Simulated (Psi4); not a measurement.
# GeF4 (tetrafluorogermane) at HF/3-21G

What is the energy change on altering one bond length of GeF4 (tetrafluorogermane) at HF/3-21G? 

The results are computed with Psi4 1.11.

9 further runs of the same task are left out: 8 that didn't finish, 1 set aside as unsound or not needed.

## 1. The system as given

The species is GeF4 (5 atoms), meant as a singlet with charge 0. As SMILES, `[F][Ge]([F])([F])[F]`. Geometry: relaxed at PBE0-D4/def2-TZVP.

Bond lengths: F1–Ge2 1.691 Å, Ge2–F3 1.691 Å, Ge2–F4 1.692 Å, Ge2–F5 1.691 Å. Angles: F1–Ge2–F3 109.5°, F1–Ge2–F4 109.5°, F1–Ge2–F5 109.5°, F3–Ge2–F4 109.5°, F3–Ge2–F5 109.5°, F4–Ge2–F5 109.5°.

## 2. A single-point energy at HF/3-21G

File f4ge.in:

```
memory 2200 mb

molecule geom {
  0 1
  F
  Ge 1 r2
  F 2 r3 1 a3
  F 2 r4 1 a4 3 d4
  F 2 r5 1 a5 3 d5

  r2 = 1.691498
  r3 = 1.691499
  a3 = 109.4687
  r4 = 1.691504
  a4 = 109.47443
  d4 = 120.00005
  r5 = 1.691499
  a5 = 109.47042
  d5 = -120.00164
  symmetry c1
  no_reorient
  no_com
}

set {
  basis         3-21G
  reference     rhf
  puream        true
  e_convergence 1e-09
  d_convergence 1e-08
  scf_type      pk
}

e_tot, wfn = energy("hf", return_wfn=True)
oeprop(wfn, "MULLIKEN_CHARGES", "MAYER_INDICES", "QUADRUPOLE", title="HF")
print_variables()
```

Started as:

```bash
$ psi4 -n 1 f4ge.in f4ge.out
```

f4ge.out:

```text
[...]
  Running in c1 symmetry.
[...]
  Nuclear repulsion =  453.504088634689083
[...]
  Multiplicity = 1
[...]
  Nalpha       = 34
  Nbeta        = 34
[...]
    Number of basis functions: 58
[...]
   @RHF iter   1: -2461.01792957244425   -4.73253e+00   1.18504e-02 DIIS/ADIIS
[...]
   @RHF iter   9: -2461.16827624090502   -5.00222e-12   2.85050e-09 DIIS
[...]
    Orbital Energies [Eh]
    ---------------------
    Doubly Occupied:
       1A   -402.932484     2A    -52.146841     3A    -46.160331
       4A    -46.160331     5A    -46.160331     6A    -26.187795
       7A    -26.187242     8A    -26.187242     9A    -26.187241
      10A     -7.350628    11A     -5.304975    12A     -5.304974
      13A     -5.304974    14A     -1.774833    15A     -1.774832
      16A     -1.774831    17A     -1.752417    18A     -1.752416
      19A     -1.625131    20A     -1.573374    21A     -1.573372
      22A     -1.573369    23A     -0.819847    24A     -0.720459
      25A     -0.720458    26A     -0.720455    27A     -0.666845
      28A     -0.666843    29A     -0.653170    30A     -0.653170
      31A     -0.653169    32A     -0.646851    33A     -0.646850
      34A     -0.646848
[...]
  @RHF Final Energy: -2461.16827624090502
   => Energetics <=
    Nuclear Repulsion Energy =            453.5040886346890829
    One-Electron Energy =               -4339.4148691231648627
    Two-Electron Energy =                1424.7425042475706505
    Total Energy =                      -2461.1682762409050156
[...]
 Multipole Moments:
 ------------------------------------------------------------------------------------
     Multipole            Electronic (a.u.)      Nuclear  (a.u.)        Total (a.u.)
 ------------------------------------------------------------------------------------
 L = 1.  Multiply by 2.5417464519 to convert [e a0] to [Debye]
 Dipole X            :          0.0000155           -0.0000058            0.0000098
 Dipole Y            :         -0.0000121            0.0000047           -0.0000075
 Dipole Z            :          0.0000011           -0.0000003            0.0000007
 Magnitude           :                                                    0.0000123
 L = 2.  Multiply by 1.3450342976 to convert [e a0^2] to [Debye ang]
 Quadrupole XX       :       -151.2922441          122.6054859          -28.6867582
 Quadrupole XY       :          0.0028415           -0.0026766            0.0001650
[...]
  Mulliken Charges: (a.u.)
   Center  Symbol    Alpha    Beta     Spin     Total
       1     F     4.75233  4.75233  0.00000 -0.50466
       2    GE    14.99069 14.99069  0.00000  2.01862
       3     F     4.75233  4.75233  0.00000 -0.50466
       4     F     4.75233  4.75233  0.00000 -0.50466
       5     F     4.75233  4.75233  0.00000 -0.50466
   Total alpha = 34.00000, Total beta = 34.00000, Total charge =  0.00000
  Mayer Bond Indices:
[...]
```

Run time: 4.5 s. Hardware: 1 thread of AMD EPYC 7R43 (Zen 3), shared host; peak memory 0.21 GiB.

## 3. The distorted shape

File input.in:

```
memory 2200 MB

molecule {
  0 1
  F
  Ge 1 r2
  F 2 r3 1 a3
  F 2 r4 1 a4 3 d4
  F 2 r5 1 a5 4 d5

  r2 = 1.691498
  r3 = 1.9452
  a3 = 109.46869
  r4 = 1.691504
  a4 = 109.47443
  d4 = 120.00006
  r5 = 1.691499
  a5 = 109.47042
  d5 = 119.99831
  units angstrom
  symmetry c1
}

set {
  basis         3-21G
  reference     rhf
  puream        true
  e_convergence 1e-09
  d_convergence 1e-08
  scf_type      pk
}

result, w = energy("hf", return_wfn=True)
oeprop(w, "MULLIKEN_CHARGES", "LOWDIN_CHARGES", "WIBERG_LOWDIN_INDICES")
```

Started as:

```bash
$ psi4 input.in input.out -n 1
```

input.out:

```text
[...]
  Running in c1 symmetry.
[...]
  Nuclear repulsion =  438.452739342612801
[...]
  Multiplicity = 1
[...]
  Nalpha       = 34
  Nbeta        = 34
[...]
    Number of basis functions: 58
[...]
   @RHF iter   1: -2460.97528704862043   -5.04210e+00   1.17698e-02 DIIS/ADIIS
[...]
   @RHF iter  10: -2461.12377340825788   -9.09495e-12   6.84003e-09 DIIS
[...]
    Orbital Energies [Eh]
    ---------------------
    Doubly Occupied:
       1A   -402.939591     2A    -52.153493     3A    -46.167379
       4A    -46.166821     5A    -46.166821     6A    -26.198244
       7A    -26.197816     8A    -26.197815     9A    -26.142583
      10A     -7.357657    11A     -5.312290    12A     -5.312289
      13A     -5.311071    14A     -1.781891    15A     -1.781890
      16A     -1.768354    17A     -1.759148    18A     -1.759147
      19A     -1.621587    20A     -1.581914    21A     -1.581910
      22A     -1.514279    23A     -0.815815    24A     -0.717676
      25A     -0.717673    26A     -0.712538    27A     -0.670572
      28A     -0.670570    29A     -0.661968    30A     -0.656818
      31A     -0.656816    32A     -0.608711    33A     -0.608711
      34A     -0.596619
[...]
  @RHF Final Energy: -2461.12377340825788
   => Energetics <=
    Nuclear Repulsion Energy =            438.4527393426128015
    One-Electron Energy =               -4309.4160659073231727
    Two-Electron Energy =                1409.8395531564528937
    Total Energy =                      -2461.1237734082574207
[...]
 Multipole Moments:
 ------------------------------------------------------------------------------------
     Multipole            Electronic (a.u.)      Nuclear  (a.u.)        Total (a.u.)
 ------------------------------------------------------------------------------------
 L = 1.  Multiply by 2.5417464519 to convert [e a0] to [Debye]
 Dipole X            :          0.0000185           -0.0000060            0.0000125
 Dipole Y            :          0.4369982           -0.1728885            0.2641096
 Dipole Z            :         -0.1544868            0.0611178           -0.0933689
 Magnitude           :                                                    0.2801279
[...]
  Mulliken Charges: (a.u.)
   Center  Symbol    Alpha    Beta     Spin     Total
       1     F     4.74770  4.74770  0.00000 -0.49541
       2    GE    15.01662 15.01662  0.00000  1.96676
       3     F     4.74027  4.74027  0.00000 -0.48053
       4     F     4.74770  4.74770  0.00000 -0.49541
       5     F     4.74771  4.74771  0.00000 -0.49541
   Total alpha = 34.00000, Total beta = 34.00000, Total charge = -0.00000
  Lowdin Charges: (a.u.)
   Center  Symbol    Alpha    Beta     Spin     Total
       1     F     4.68557  4.68557  0.00000 -0.37115
[...]
```

It took 5.1 s on 1 thread of AMD EPYC 7R43 (Zen 3), shared host; peak memory 0.21 GiB.

## 4. Summary of results

Level: HF/3-21G.

| quantity | value |
| --- | --- |
| first shape: total energy | -2461.16828 Eh |
| first shape: dipole moment | 0.00 D |
| first shape: HOMO energy | -17.60 eV |
| first shape: LUMO energy | 2.72 eV |
| first shape: HOMO–LUMO gap | 20.33 eV |
| distorted shape: total energy | -2461.12377 Eh |
| distorted shape: dipole moment | 0.71 D |
| distorted shape: HOMO energy | -16.23 eV |
| distorted shape: LUMO energy | 1.66 eV |
| distorted shape: HOMO–LUMO gap | 17.89 eV |
| energy change with the Ge2–F3 bond stretched from 1.691 to 1.945 Å | 1.211 eV |

In words: With the Ge2–F3 bond stretched from 1.691 to 1.945 Å the energy rises by 1.21 eV (117 kJ/mol). The first shape isn't relaxed at this level, so the change isn't measured from a minimum.
